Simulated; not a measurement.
# MgS3: what a guessed cell relaxes into, part 2 of 3

Where does this trial cell of MgS3 go when cell and atoms are let free?

DFT PBE, scalar-relativistic, plane waves, PAW.

**5. Relaxation on the finer mesh**

The end of the coarse run is made exact in the group found at a tolerance of 0.06 Å and reduced to its primitive cell.

Input file input.yaml:

```yaml
crystal:
  lattice:
    - [-2.5473776018, 2.5473776018, 2.737630186]
    - [2.5473776018, -2.5473776018, 2.737630186]
    - [2.5473776018, 2.5473776018, -2.737630186]
  atoms:
    - { symbol: Mg, position: [0.0, 0.0, 0.0] }
    - { symbol: S, position: [0.5, 0.0, 0.5] }
    - { symbol: S, position: [0.0, 0.5, 0.5] }
    - { symbol: S, position: [0.5, 0.5, 0.0] }
basis:
  ecutwfc: 420
kpoints:
  mp_grid: { grid: [14, 14, 14] }
hamiltonian:
  xc: pbe
scf:
  occupations: { method: gaussian, width: 0.1 }
output:
  forces: true
  stress: true
  eigenvalues: true
  write_density: true
  write_potential: true
  elf: true
  volumetric_format: npy
relax:
  adjacent_minimum: "off"
  f_tol: 0.01
  max_steps: 80
  cell: { stress_tol: 0.05 }
```

On the command line:

```console
dft run input.yaml --threads 1 --pin off --max-ram 2560MiB --backend cpu --events-out ev --progress --plain --runs-dir out
```

The program printed:

```text
Warning: RAYON_NUM_THREADS=1 ignored (pool sized by the plan → 1); use --threads N
Engine: dft, x86_64-unknown-linux-gnu
Pseudopotentials: kind: paw
Pseudopotential: Mg, paw, valence charge 10, recommended cutoff 420 eV (normal), Mg.paw
Pseudopotential: S, paw, valence charge 6, recommended cutoff 420 eV (normal), S.paw
Functional definition: PBE
  parameter kappa = 0.804
  parameter beta = 0.06672455060314922
  exchange = pbe_x(kappa = kappa, mu = beta*pi^2/3)
  correlation = pbe_c(beta = beta)
Crystal: 4 atoms, lattice volume = 71.059 Å³
Basis set: ecut = 420 eV, 1401 PW (Γ), exchange–correlation on 64×64×64 points (8 copies of the dense FFT grid, shifted against one another)
Bands: 18, of which v1, the nominal top of the filled ones, is band 14 counted from 1 (13 counted from 0)
Symmetry: 16 space group operations
Space group: I4/mmm (ITA 139), of the structure as read, at distance tolerance 4.1e-5 Å
k-points: 244 of 2744
Non-local potential: Mg, projectors of the file, l = 0: 3, l = 1: 2, l = 2: 1
Non-local potential: S, projectors of the file, l = 0: 2, l = 1: 2, l = 2: 2
PAW form: soft (Blöchl's): semilocal exchange-correlation on the pseudo side does not see the compensation charge
PAW one-centre angular grid: Mg, 110 points (default); XC on 64 Gauss nodes
PAW one-centre angular grid: S, 110 points (default); XC on 64 Gauss nodes
Initial density: superposition of atomic densities (neutral atoms: chi_scale 0, normalization atom), corrected by the library's trained network
Initial wavefunctions: pseudopotential atomic-orbital guess
Functional: x = pbe(κ = 0.804, μ = 0.2195149727645171), c = pbe(β = 0.06672455060314922)
SCF iter   1: F=—  HF=-4631.477289 eV  |F-HF|=—  |Δ(HF+E_count)|=         —  Δρ=1.82e-3  dr2=2.09e-3  ethr=1.77e-3  ⟨swp⟩=6.6  Hψ=22285  notcnv=0
preconditioner: auto → Kerker (q_TF=auto, 2.336 Å⁻¹)  [metal: Δε(μ)=0.007 eV  Ē_g=9.513 eV  σ=0.100 eV  W_gap=0.04  n_scr=14 (ndim 8)  ℏωp=19.7 eV  f_vac=0.000  D(μ)=2.24/eV (n_scr^D=14)]
SCF iter   2: F=—  HF=-4631.475695 eV  |F-HF|=—  |Δ(HF+E_count)|=   1.59e-3  Δρ=1.02e-3  dr2=7.16e-4  ethr=7.45e-6  ⟨swp⟩=2.4  Hψ=8523  notcnv=0
SCF iter   3: F=—  HF=-4631.475654 eV  |F-HF|=—  |Δ(HF+E_count)|=   4.04e-5  Δρ=1.73e-4  dr2=2.67e-5  ethr=2.56e-6  ⟨swp⟩=2.0  Hψ=6657  notcnv=0
SCF iter   4: F=—  HF=-4631.475653 eV  |F-HF|=—  |Δ(HF+E_count)|=   1.14e-6  Δρ=8.24e-5  dr2=5.65e-6  ethr=9.53e-8  ⟨swp⟩=2.1  Hψ=7738  notcnv=0
SCF iter   5: F=—  HF=-4631.475654 eV  |F-HF|=—  |Δ(HF+E_count)|=   6.61e-7  Δρ=2.00e-5  dr2=2.38e-7  ethr=2.02e-8  ⟨swp⟩=2.3  Hψ=6379  notcnv=0
SCF iter   6: F=-4631.475654 eV  HF=-4631.475654 eV  |F-HF|=1.46e-8  |Δ(HF+E_count)|=   9.83e-9  Δρ=7.40e-6  dr2=4.74e-8  ethr=3.57e-10  ⟨swp⟩=9.2  Hψ=30296  notcnv=0
SCF 1 converged in 6 iterations: F = -4631.475654 eV  dr2 = 4.74e-8
relax step   1: F+E_penalty+E_count = -4631.47565376 eV  Δ(F+E_penalty+E_count) = +0.000e0 eV  max|allowed force component| = 3.858e-30 eV/Å  Δτ_max = 0.0000 Å  P = +0.129 GPa  Ω = 71.059 Å³  (6 SCF iters, dr2 threshold 1.00e-7 eV, accepted)
Crystal: 4 atoms, lattice volume = 70.346 Å³
Initial density: handed on by an earlier stage of this run
Initial wavefunctions: those handed on with the density
iter 1 solved again at ethr=6.21e-5 eV; its pass at ethr=3.10e-3 eV (dr2=1.74e-2 eV) is discarded
SCF iter   1: F=—  HF=-4631.530405 eV  |F-HF|=—  |Δ(HF+E_count)|=         —  Δρ=3.84e-3  dr2=1.72e-2  ethr=6.21e-5  ⟨swp⟩=1.0  Hψ=27393  notcnv=0
preconditioner: auto → Kerker (q_TF=auto, 2.340 Å⁻¹)  [metal: Δε(μ)=0.022 eV  Ē_g=9.551 eV  σ=0.100 eV  W_gap=0.12  n_scr=12 (ndim 8)  ℏωp=19.8 eV  f_vac=0.000  D(μ)=1.32/eV (n_scr^D=12)]
SCF iter   2: F=—  HF=-4631.526554 eV  |F-HF|=—  |Δ(HF+E_count)|=   3.85e-3  Δρ=2.04e-3  dr2=4.28e-3  ethr=6.15e-5  ⟨swp⟩=1.0  Hψ=4400  notcnv=0
SCF iter   3: F=—  HF=-4631.525240 eV  |F-HF|=—  |Δ(HF+E_count)|=   1.31e-3  Δρ=4.29e-4  dr2=1.92e-4  ethr=1.53e-5  ⟨swp⟩=2.6  Hψ=6568  notcnv=0
SCF iter   4: F=—  HF=-4631.525230 eV  |F-HF|=—  |Δ(HF+E_count)|=   1.02e-5  Δρ=1.37e-4  dr2=1.17e-5  ethr=6.86e-7  ⟨swp⟩=2.6  Hψ=6736  notcnv=0
SCF iter   5: F=-4631.525233 eV  HF=-4631.525233 eV  |F-HF|=9.10e-9  |Δ(HF+E_count)|=   3.62e-6  Δρ=1.60e-5  dr2=2.30e-7  ethr=1.43e-9  ⟨swp⟩=7.9  Hψ=33942  notcnv=0
SCF 2 converged in 5 iterations: F = -4631.525233 eV  dr2 = 2.30e-7
relax step   2: F+E_penalty+E_count = -4631.52523333 eV  Δ(F+E_penalty+E_count) = -4.958e-2 eV  max|allowed force component| = 3.867e-30 eV/Å  Δτ_max = 0.0000 Å  P = +0.548 GPa  Ω = 70.346 Å³  energy of the carried Pulay correction = +2.257e-5 eV  (5 SCF iters, dr2 threshold 4.00e-7 eV, accepted)
Crystal: 4 atoms, lattice volume = 70.291 Å³
Basis set: ecut = 420 eV, 1409 PW (Γ), exchange–correlation on 64×64×64 points (8 copies of the dense FFT grid, shifted against one another)
iter 1 solved again at ethr=2.90e-6 eV; its pass at ethr=3.10e-3 eV (dr2=8.12e-4 eV) is discarded
SCF iter   1: F=—  HF=-4631.557904 eV  |F-HF|=—  |Δ(HF+E_count)|=         —  Δρ=1.13e-3  dr2=8.35e-4  ethr=2.90e-6  ⟨swp⟩=2.0  Hψ=28272  notcnv=0
preconditioner: auto → Kerker (q_TF=auto, 2.340 Å⁻¹)  [metal: Δε(μ)=0.027 eV  Ē_g=9.551 eV  σ=0.100 eV  W_gap=0.15  n_scr=12 (ndim 8)  ℏωp=19.8 eV  f_vac=0.000  D(μ)=1.24/eV (n_scr^D=12)]
SCF iter   2: F=—  HF=-4631.557789 eV  |F-HF|=—  |Δ(HF+E_count)|=   1.15e-4  Δρ=7.25e-4  dr2=3.67e-4  ethr=2.90e-6  ⟨swp⟩=1.0  Hψ=4392  notcnv=0
SCF iter   3: F=—  HF=-4631.557734 eV  |F-HF|=—  |Δ(HF+E_count)|=   5.46e-5  Δρ=9.27e-5  dr2=4.90e-6  ethr=1.31e-6  ⟨swp⟩=2.7  Hψ=6937  notcnv=0
SCF iter   4: F=—  HF=-4631.557736 eV  |F-HF|=—  |Δ(HF+E_count)|=   2.28e-6  Δρ=2.80e-5  dr2=4.33e-7  ethr=1.43e-9  ⟨swp⟩=10.9  Hψ=36351  notcnv=0
SCF iter   5: F=-4631.557737 eV  HF=-4631.557737 eV  |F-HF|=1.46e-8  |Δ(HF+E_count)|=   2.33e-7  Δρ=5.36e-6  dr2=1.57e-8  ethr=1.43e-9  ⟨swp⟩=9.5  Hψ=29587  notcnv=0
SCF 3 converged in 5 iterations: F = -4631.557737 eV  dr2 = 1.57e-8
relax step   3: F+E_penalty+E_count = -4631.55773669 eV  Δ(F+E_penalty+E_count) = -3.250e-2 eV  max|allowed force component| = 3.379e-30 eV/Å  Δτ_max = 0.0000 Å  P = +0.375 GPa  Ω = 70.291 Å³  energy of the carried Pulay correction = +2.348e-5 eV  (5 SCF iters, dr2 threshold 4.00e-7 eV, accepted)
Crystal: 4 atoms, lattice volume = 70.605 Å³
iter 1 solved again at ethr=3.24e-6 eV; its pass at ethr=3.10e-3 eV (dr2=9.06e-4 eV) is discarded
SCF iter   1: F=—  HF=-4631.562733 eV  |F-HF|=—  |Δ(HF+E_count)|=         —  Δρ=8.74e-4  dr2=9.03e-4  ethr=3.24e-6  ⟨swp⟩=1.2  Hψ=25326  notcnv=0
preconditioner: auto → Kerker (q_TF=auto, 2.339 Å⁻¹)  [metal: Δε(μ)=0.020 eV  Ē_g=9.526 eV  σ=0.100 eV  W_gap=0.11  n_scr=12 (ndim 8)  ℏωp=19.8 eV  f_vac=0.000  D(μ)=1.27/eV (n_scr^D=12)]
SCF iter   2: F=—  HF=-4631.562553 eV  |F-HF|=—  |Δ(HF+E_count)|=   1.80e-4  Δρ=4.91e-4  dr2=2.32e-4  ethr=3.22e-6  ⟨swp⟩=1.0  Hψ=4392  notcnv=0
SCF iter   3: F=—  HF=-4631.562507 eV  |F-HF|=—  |Δ(HF+E_count)|=   4.61e-5  Δρ=1.38e-4  dr2=2.40e-5  ethr=8.30e-7  ⟨swp⟩=1.4  Hψ=5292  notcnv=0
SCF iter   4: F=—  HF=-4631.562504 eV  |F-HF|=—  |Δ(HF+E_count)|=   3.34e-6  Δρ=3.79e-5  dr2=9.47e-7  ethr=8.58e-8  ⟨swp⟩=2.6  Hψ=6495  notcnv=0
SCF iter   5: F=-4631.562504 eV  HF=-4631.562504 eV  |F-HF|=1.68e-9  |Δ(HF+E_count)|=   2.65e-7  Δρ=5.91e-6  dr2=3.11e-8  ethr=1.43e-9  ⟨swp⟩=9.1  Hψ=32557  notcnv=0
SCF 4 converged in 5 iterations: F = -4631.562504 eV  dr2 = 3.11e-8
relax step   4: F+E_penalty+E_count = -4631.56250385 eV  Δ(F+E_penalty+E_count) = -4.767e-3 eV  max|allowed force component| = 3.944e-30 eV/Å  Δτ_max = 0.0000 Å  P = -0.009 GPa  Ω = 70.605 Å³  energy of the carried Pulay correction = +1.256e-5 eV  (5 SCF iters, dr2 threshold 4.00e-7 eV, accepted)
Crystal: 4 atoms, lattice volume = 70.538 Å³
iter 1 solved again at ethr=5.17e-7 eV; its pass at ethr=3.10e-3 eV (dr2=1.45e-4 eV) is discarded
SCF iter   1: F=—  HF=-4631.562729 eV  |F-HF|=—  |Δ(HF+E_count)|=         —  Δρ=2.97e-4  dr2=1.12e-4  ethr=5.17e-7  ⟨swp⟩=2.0  Hψ=24615  notcnv=0
preconditioner: auto → Kerker (q_TF=auto, 2.339 Å⁻¹)  [metal: Δε(μ)=0.001 eV  Ē_g=9.531 eV  σ=0.100 eV  W_gap=0.01  n_scr=12 (ndim 8)  ℏωp=19.8 eV  f_vac=0.000  D(μ)=1.27/eV (n_scr^D=12)]
SCF iter   2: F=—  HF=-4631.562719 eV  |F-HF|=—  |Δ(HF+E_count)|=   1.01e-5  Δρ=1.49e-4  dr2=2.20e-5  ethr=4.02e-7  ⟨swp⟩=1.1  Hψ=4534  notcnv=0
SCF iter   3: F=—  HF=-4631.562712 eV  |F-HF|=—  |Δ(HF+E_count)|=   6.27e-6  Δρ=4.79e-5  dr2=3.00e-6  ethr=7.86e-8  ⟨swp⟩=1.0  Hψ=4454  notcnv=0
SCF iter   4: F=-4631.562712 eV  HF=-4631.562712 eV  |F-HF|=2.23e-8  |Δ(HF+E_count)|=   6.09e-7  Δρ=1.58e-5  dr2=1.62e-7  ethr=6.45e-10  ⟨swp⟩=7.4  Hψ=29001  notcnv=0
SCF 5 converged in 4 iterations: F = -4631.562712 eV  dr2 = 1.62e-7
relax step   5: F+E_penalty+E_count = -4631.56271161 eV  Δ(F+E_penalty+E_count) = -2.078e-4 eV  max|allowed force component| = 4.782e-30 eV/Å  Δτ_max = 0.0000 Å  P = +0.060 GPa  Ω = 70.538 Å³  energy of the carried Pulay correction = +1.467e-5 eV  (4 SCF iters, dr2 threshold 1.81e-7 eV, accepted)
Crystal: 4 atoms, lattice volume = 70.594 Å³
iter 1 solved again at ethr=1.56e-8 eV; its pass at ethr=3.10e-3 eV (dr2=4.36e-6 eV) is discarded
SCF iter   1: F=—  HF=-4631.562713 eV  |F-HF|=—  |Δ(HF+E_count)|=         —  Δρ=5.48e-5  dr2=3.77e-6  ethr=1.56e-8  ⟨swp⟩=2.0  Hψ=24610  notcnv=0
preconditioner: auto → Kerker (q_TF=auto, 2.339 Å⁻¹)  [metal: Δε(μ)=0.028 eV  Ē_g=9.528 eV  σ=0.100 eV  W_gap=0.15  n_scr=12 (ndim 8)  ℏωp=19.8 eV  f_vac=0.000  D(μ)=1.27/eV (n_scr^D=12)]
SCF iter   2: F=—  HF=-4631.562725 eV  |F-HF|=—  |Δ(HF+E_count)|=   1.17e-5  Δρ=3.38e-5  dr2=1.26e-6  ethr=1.35e-8  ⟨swp⟩=1.0  Hψ=4392  notcnv=0
SCF iter   3: F=—  HF=-4631.562724 eV  |F-HF|=—  |Δ(HF+E_count)|=   3.49e-7  Δρ=9.97e-6  dr2=1.53e-7  ethr=4.51e-9  ⟨swp⟩=2.0  Hψ=6828  notcnv=0
SCF iter   4: F=-4631.562724 eV  HF=-4631.562724 eV  |F-HF|=9.15e-10  |Δ(HF+E_count)|=   2.94e-8  Δρ=3.03e-6  dr2=8.46e-9  ethr=5.26e-11  ⟨swp⟩=6.1  Hψ=27344  notcnv=0
SCF 6 converged in 4 iterations: F = -4631.562724 eV  dr2 = 8.46e-9
relax step   6: F+E_penalty+E_count = -4631.56272416 eV  Δ(F+E_penalty+E_count) = -1.254e-5 eV  max|allowed force component| = 4.035e-30 eV/Å  Δτ_max = 0.0000 Å  P = -0.000 GPa  Ω = 70.594 Å³  energy of the carried Pulay correction = +1.278e-5 eV  (4 SCF iters, dr2 threshold 1.47e-8 eV, accepted)
Initial wavefunctions: pseudopotential atomic-orbital guess (no wavefunctions were taken with the density)
iter 1 solved again at ethr=1.50e-7 eV; its pass at ethr=3.10e-3 eV (dr2=4.21e-5 eV) is discarded
SCF iter   1: F=—  HF=-4631.562710 eV  |F-HF|=—  |Δ(HF+E_count)|=         —  Δρ=3.59e-5  dr2=4.57e-8  ethr=1.50e-7  ⟨swp⟩=3.4  Hψ=34874  notcnv=0
SCF iter   2: F=—  HF=-4631.562727 eV  |F-HF|=—  |Δ(HF+E_count)|=   1.71e-5  Δρ=1.86e-5  dr2=1.45e-8  ethr=1.63e-10  ⟨swp⟩=2.5  Hψ=8130  notcnv=0
SCF iter   3: F=—  HF=-4631.562729 eV  |F-HF|=—  |Δ(HF+E_count)|=   1.54e-6  Δρ=9.80e-7  dr2=1.02e-9  ethr=5.17e-11  ⟨swp⟩=2.0  Hψ=7795  notcnv=0
SCF iter   4: F=—  HF=-4631.562729 eV  |F-HF|=—  |Δ(HF+E_count)|=  7.23e-10  Δρ=5.18e-7  dr2=3.04e-10  ethr=3.64e-12  ⟨swp⟩=2.5  Hψ=7857  notcnv=0
SCF iter   5: F=-4631.562729 eV  HF=-4631.562729 eV  |F-HF|=1.82e-12  |Δ(HF+E_count)|=  3.12e-10  Δρ=1.26e-7  dr2=1.20e-11  ethr=1.00e-12  ⟨swp⟩=4.9  Hψ=22351  notcnv=0
SCF 7 converged in 5 iterations: F = -4631.562729 eV  dr2 = 1.20e-11
relax step   7: F+E_penalty+E_count = -4631.56272884 eV  Δ(F+E_penalty+E_count) = -4.688e-6 eV  max|allowed force component| = 4.195e-30 eV/Å  Δτ_max = 0.0000 Å  P = +0.002 GPa  Ω = 70.594 Å³  stress off target by 2.67e-3 GPa  SCF on the basis re-selected at this cell (its energy is not comparable with the rows above)  (5 SCF iters)
basis re-selected at this cell: Δ(F+E_penalty+E_count) = -4.688e-6 eV, ΔP = +0.002 GPa vs the last step (what re-selecting the basis moved, of the pressure what is left beyond the Pulay correction that the steps carried, after the strain that the cell walked since its last selection, with what the two solves' SCF thresholds leave and, on support functions, any second-order correction that the steps lacked; it is no measure of the basis error at this ecutwfc). This SCF's stress stands 2.67e-3 GPa from its target on what of the cell is left free (relax.cell.stress_tol is 5.00e-2 GPa) and its largest allowed force component is 4.20e-30 eV/Å (relax.f_tol is 1.00e-2 eV/Å): within both
SCF converged after 5 iterations
Free energy (F): -4631.562729 eV
Harris-Foulkes:  -4631.562729 eV  (|F-HF|=1.82e-12)
Internal energy: -4631.556372 eV  (E = F + TS)
E sigma→0 (E₀):  -4631.559550 eV
Entropy (-TS):   -0.006357 eV (-1.589 meV/atom)
Fermi energy:    7.767976 eV
--- Per-component energies (eV) ---
  E_band       = -317.261714
  E_kinetic    = 393.378869
  E_local      = -1864.014558  (includes V_loc(G=0)·N_el)
  E_nonlocal   = 182.275357
  E_hartree    = 656.818748
  E_xc         = -319.760887
  E_vxc        = -299.124136  (∫ρ·V_xc dr)
  E_paw        = -2093.283567  (= ΣΔE_a)
  E_vpaw       = -43.414884  (= ΣTr[D̂ρ^β])
  E_aug_tail   = 0.000004  (compensation charges beyond the density's cutoff)
  E_ewald      = -1586.970337
  E_smearing   = -0.006357  (= −TS)
  E_closure    = -0.000000  (closes the sum)
  Σ components = -4631.562729   (vs F -4631.562729, Δ=0.00e0)
--- Forces (eV/Å), atoms counted from 1 ---
  atom   1  Mg    -0.00000000     0.00000000     0.00000000
  atom   2  S      0.00000000     0.00000000    -0.00000000
  atom   3  S      0.00000000    -0.00000000     0.00000000
  atom   4  S      0.00000000     0.00000000     0.00000000
  max |Σ_I F_I| component: 4.54e-30 eV/Å
--- Stress (GPa, compression-positive) ---
        0.002668       0.000000      -0.000000
        0.000000       0.002668      -0.000000
        0.000000       0.000000      -0.000743
  P = ⅓ Tr σ = 0.0015 GPa (0.015 kbar)
--- Band table (eV; the first three rows and the last of 244) ---
  k-point 0: bands = ["-68.2105", "-34.9650", "-34.9650", "-34.9650", "-7.8765", "-3.3054", "-3.3051", "2.4043", "2.4043", "2.4047", "4.6061", "4.6061", "4.6063", "9.2366", "10.6543", "10.6551", "10.6551", "10.7972"]
  k-point 1: bands = ["-68.2105", "-34.9650", "-34.9650", "-34.9650", "-7.8380", "-3.3966", "-3.3341", "2.3800", "2.4897", "2.5034", "4.4620", "4.5723", "4.6523", "9.4027", "10.4171", "10.4419", "10.6228", "10.9165"]
  k-point 2: bands = ["-68.2105", "-34.9651", "-34.9650", "-34.9650", "-7.7236", "-3.6518", "-3.4117", "2.3127", "2.7346", "2.7790", "4.1178", "4.4811", "4.7877", "9.7607", "9.8232", "9.9747", "10.6205", "11.2670"]
  k-point 243: bands = ["-68.2105", "-34.9652", "-34.9652", "-34.9652", "-5.9927", "-5.9924", "-2.6934", "0.9038", "0.9038", "0.9040", "5.7296", "5.7296", "5.7300", "9.9238", "10.9825", "10.9833", "10.9833", "14.0133"]
--- Relaxed structure (6 steps of the walk, 6 accepted, 1 SCFs on fresh bases) ---
  F+E_penalty+E_count = -4631.56272884 eV   max|allowed force component| = 4.195e-30 eV/Å   (the final SCF, on the basis selected at the relaxed cell)
  cell:  # Å, volume = 70.5945 Å³
    - [-2.603545197179077, 2.603545197179077, 2.6036381204004964]
    - [2.603545197179077, -2.603545197179077, 2.6036381204004964]
    - [2.603545197179077, 2.603545197179077, -2.6036381204004964]
  atoms:
    - { symbol: Mg, position: [1.2634151746920155e-36, -5.823629993936342e-35, -5.477443915028991e-35] }
    - { symbol: S, position: [0.5, 9.193277429595359e-35, 0.5] }
    - { symbol: S, position: [2.6949572606484764e-35, 0.5, 0.5] }
    - { symbol: S, position: [0.5, 0.5, -1.6239385655689955e-35] }
```

Wall time 92 s (1 thread of Intel Xeon Platinum 8488C (Sapphire Rapids), shared host); peak memory 0.59 GiB.

Step by step:

```csv
step,E - E(step 1) (eV/cell),largest force component (eV/Å),pressure (GPa),volume (Å³)
1,0.0000,0.0000,0.13,71.06
2,-0.0496,0.0000,0.55,70.35
3,-0.0821,0.0000,0.37,70.29
4,-0.0869,0.0000,-0.01,70.61
5,-0.0871,0.0000,0.06,70.54
6,-0.0871,0.0000,0.00,70.59
7,-0.0871,0.0000,0.00,70.59
```

Step 1 is the start. Step 7 repeats the geometry before it on a plane-wave basis chosen anew for that cell, so its energy need not be comparable with the rows above.

Lengths and angles in the start's conventional setting:

|  | before | after | change |
| --- | --- | --- | --- |
| a (Å) | 5.095 | 5.207 | +2.2 % |
| b (Å) | 5.095 | 5.207 | +2.2 % |
| c (Å) | 5.475 | 5.207 | -4.9 % |
| volume (Å³/atom) | 17.76 | 17.65 | -0.7 % |
| shortest distance (Å) | 2.547 | 2.604 | +2.2 % |
| space group (0.01 Å) | I4/mmm | Im-3m | changed |

The maps below are laid out on this run's own conventional cell (a, b, c = 5.207, 5.207, 5.207 Å).

Density in a lattice plane of the grid's cell (edges 5.21 and 5.21 Å, at 0.000 of the third edge), which holds Mg and S.

Ten even steps from ' ' (0.03 e/Å³) to '@' (31.42 e/Å³):
```
**==..                                      ..==
....                                          ..
                                                
                                                
                                                
                                                
                                                
                                                
                                                
                                                
                                                
                                                
                                                
                                                
                                                
                                                
                                                
....                                          ..
**==..                                      ..==
@@##::                                      ::##
```
Columns run along the first of these edges and rows up along the second, over one cell in 24 and 20 even steps from the bottom left corner. Atoms in the plane (fractional): Mg at (0.00, 0.00), S at (0.50, 0.50), S at (0.50, 0.00), S at (0.00, 0.50).

ELF in the same plane.

Ten even steps from ' ' (0.01) to '@' (0.93):
```
----==::  --##@@@@@@##--..--##@@@@@@##--  ::==--
----::    ::**%%@@@@%%##**##%%@@@@%%**::    ::--
..        ..--**##%%%%%%%%%%%%%%##**--..        
..::::....  ..::--++****##****++--::..  ....::::
######++::..  ....--==++++++==--....  ..::++####
@@@@@@##++::....::==++**##**++==::....::++##@@@@
@@@@@@%%**--::--++##%%%%%%%%%%##++--::--**%%@@@@
%%%%@@%%##++--==##%%##****####%%##==--++##@@@@%%
::--**%%%%**==**%%%%**::..::**%%%%**==**%%%%**--
    ==%%%%**++**%%%%==      ==%%%%**++**%%%%==  
::--**%%%%**==**%%%%**::..::**%%%%**==**%%%%**--
%%%%@@@@##++--==##%%####****##%%##==--++##%%@@%%
@@@@@@%%**--::--++##%%%%%%%%%%##++--::--**%%@@@@
@@@@@@##++::....::==++**##**++==::....::++##@@@@
######++::..  ....--==++++++==--....  ..::++####
..::::....  ..::--++****##****++--::..  ....::::
..        ..--**##%%%%%%%%%%%%%%##**--..        
----::    ::**%%@@@@%%##**##%%@@@@%%**::    ::--
----==::  --##@@@@@@##--..--##@@@@@@##--  ::==--
..::==--  --##@@@@@@**..  ..**@@@@@@##--  --==::
```
Columns run along the first of these edges and rows up along the second, over one cell in 24 and 20 even steps from the bottom left corner. Atoms in the plane (fractional): Mg at (0.00, 0.00), S at (0.50, 0.50), S at (0.50, 0.00), S at (0.00, 0.50).

Both are smooth fields of the valence electrons: close to the nuclei they are not physical.

Maxima of ELF outside the ion cores: 0.93 in the shell around S, 0.8 Å from S.

[end of part 2 of 3]
